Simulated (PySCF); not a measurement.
# TlOCl: structure of the singlet

The task is one start of a wider search on TlOCl: the singlet, built as bent. It is relaxed, tested by its Hessian and followed downhill if it is a saddle.

Computed with PySCF 2.14.0. Level: PBE0, basis Tl def2-TZVP with ECP60, O def2-TZVP, Cl def2-TZVP, scalar-relativistic core potentials, no spin–orbit coupling, density fitting.

**1. Starting geometry**

3 atoms, charge 0, spin multiplicity 1.

Bond lengths: Tl1–O2 1.990 Å, Tl1–Cl3 2.430 Å. Angles: O2–Tl1–Cl3 110.0°.

```xyz
3
charge 0 multiplicity 1
Tl   -0.1701    0.0000   -0.2618
O    -1.8002    0.0000    0.8796
Cl    1.8204    0.0000    1.1320
```

**2. Relaxation: bent start, singlet**

One driver script runs all steps and calls PySCF; scf.py shows how it sets up the SCF of each step. The optimiser is the driver's own. Before each start the driver seeks the lowest SCF state from one or more starting densities and follows internal instabilities, so scf.py alone need not reach the same state.

The program finds Cs symmetry in the start, which this walk keeps. The walk stops when the largest gradient is under 0.0003 Eh/bohr and the energy has settled too.

Contents of scf.py:

```python
from pyscf import gto, scf, dft
mol = gto.M(atom='''
Tl    -0.170089     0.000000    -0.261767
O     -1.800189     0.000000     0.879633
Cl     1.820411     0.000000     1.132033''',
    basis={'Tl': 'def2-TZVP', 'O': 'def2-TZVP', 'Cl': 'def2-TZVP'},
    ecp={'Tl': 'def2-TZVP'},
    charge=0, spin=0)
mf = dft.RKS(mol, xc='PBE0')
mf.grids.atom_grid = (50, 194)
aux = {'Tl': 'def2-universal-JKFIT', 'O': 'def2-universal-JKFIT', 'Cl': 'def2-universal-JKFIT'}
mf = mf.density_fit(auxbasis=aux)
mf.kernel()
```

The optimiser's trace:

```
step  energy (Eh)  change (kJ/mol)  largest symmetric gradient (Eh/bohr)
   0  -707.670659             0.00                               0.03881
   1  -707.687022           -42.96                               0.03646
   2  -707.708305           -98.84                               0.02783
   3  -707.721314          -133.00                               0.01103
   4  -707.723754          -139.40                               0.00161
   5  -707.723819          -139.57                               0.00038
   6  -707.723819          -139.57                               0.00095
   7  -707.723820          -139.57                               0.00044
   8  -707.723820          -139.57                               0.00010
```

The walk took 12 s on 4 threads, shared host.

After 8 steps and 139.6 kJ/mol it ends at C∞v: Tl–Cl 2.310 Å, Tl–O 1.863 Å; Cl–Tl–O 179.9°.

**3. Frequencies**

On the finer grid the gradient is checked again; gradients at displacements of ±0.01 bohr then give force constants and infrared intensities.

Edit scf.py of step 2 so:

```diff
@@ -3,3 +3,3 @@
-Tl    -0.170089     0.000000    -0.261767
-O     -1.800189     0.000000     0.879633
-Cl     1.820411     0.000000     1.132033''',
+Tl    -0.198279    -0.000000    -0.018122
+O     -2.053577     0.000000    -0.187687
+Cl     2.102016    -0.000000     0.192114''',
@@ -10 +10 @@
-mf.grids.atom_grid = (50, 194)
+mf.grids.atom_grid = (75, 302)
```

The driver hands on the density of the step before, so the log starts near convergence.

Log of the central SCF (cycles and frontier levels):

```text
init E= -707.723849914836
  HOMO = -0.291312656560134  LUMO = -0.100617948506004  gap/eV = 5.18907
cycle= 1 E= -707.723849914547  delta_E= 2.89e-10  |g|= 3.89e-05  |ddm|= 3.67e-05
  HOMO = -0.291328355851561  LUMO = -0.100622059967014  gap/eV = 5.18938
cycle= 2 E= -707.723849911318  delta_E= 3.23e-09  |g|= 0.00013  |ddm|= 0.000122
  HOMO = -0.291316282991808  LUMO = -0.100618811660024  gap/eV = 5.18914
cycle= 3 E= -707.723849914865  delta_E= -3.55e-09  |g|= 1.44e-06  |ddm|= 9.43e-05
  HOMO = -0.291316267322767  LUMO = -0.100618846191986  gap/eV = 5.18914
cycle= 4 E= -707.723849914865  delta_E= -2.27e-13  |g|= 1.19e-07  |ddm|= 1.31e-06
  HOMO = -0.291316273833874  LUMO = -0.100618853428986  gap/eV = 5.18914
Extra cycle  E= -707.723849914864  delta_E= 6.82e-13  |g|= 1.46e-07  |ddm|= 2.69e-07
converged SCF energy = -707.723849914864
```

The whole step took 17 s.

Geometry: C∞v; Tl–Cl 2.310 Å, Tl–O 1.863 Å; Cl–Tl–O 180.0°.

Modes, for the most abundant isotopes:

```
symmetry  ω (cm⁻¹)  IR (km/mol)     type
       π       156         35.2     bend
      σ+       364         30.3  stretch
      σ+       756         44.1  stretch
```

No imaginary mode, so this is a minimum.

Properties at this point:

```
Dipole moment                                                   : 2.49 D
Highest occupied level                                          : -7.93 eV
Lowest empty level                                              : -2.74 eV
Rotational constants                                            : 0.07268 cm⁻¹
Zero-point energy                                               : 8.6 kJ/mol
Principal polarisabilities                                      : 33.6, 33.6, 79.4 bohr³
Atomisation energy without zero-point energy                    : 549 kJ/mol
Principal traceless quadrupole moments about the centre of mass : -14.56, 7.28, 7.28 D Å
Entropy at 298.15 K and 1 bar                                   : 279.9 J/(mol K)
Heat capacity Cp at 298.15 K                                    : 54.5 J/(mol K)
Enthalpy at 298.15 K above 0 K                                  : 13.15 kJ/mol
Rotational symmetry number                                      : 1
```

Charges (e) and bond orders:

```
atom  Mulliken  Löwdin  polar tensor  Mayer order to Tl1
 Tl1      0.82    0.26          1.04                   –
  O2     -0.54   -0.38         -0.57                1.74
 Cl3     -0.28    0.12         -0.47                0.99
```

Outer orbital energies (eV). occupied: -19.33, -18.71, -12.78, -9.98, -9.98, -9.82, -7.93, -7.93; empty: -2.74, -1.32, -1.32, 1.10.

Mulliken populations on Tl1 (outside its core potential): s 3.29, p 6.79, d 10.01, f 0.10.

**4. Summary of results**

| quantity | value |
| --- | --- |
| minimum | singlet, C∞v |
| geometry | Tl–Cl 2.310 Å, Tl–O 1.863 Å; Cl–Tl–O 180.0° |
| wavenumbers (cm⁻¹) | 156 (π), 364 (σ+), 756 (σ+) |
| dipole moment | 2.49 D |
| highest occupied, lowest empty level | -7.93, -2.74 eV |
| polar-tensor charge of Tl1 | +1.04 e |
| zero-point energy | 8.6 kJ/mol |
| entropy at 298.15 K | 279.9 J/(mol K) |
| atomisation energy (no zero-point energy) | 549 kJ/mol |

**Reading.** From Cs at the start the molecule goes to a C∞v minimum. In the infrared the band at 756 cm⁻¹ (σ+, stretch) leads. Other starts or spin states, not run here, may lie lower. A two-component treatment could change these values noticeably.

The search up to here took 30 s.
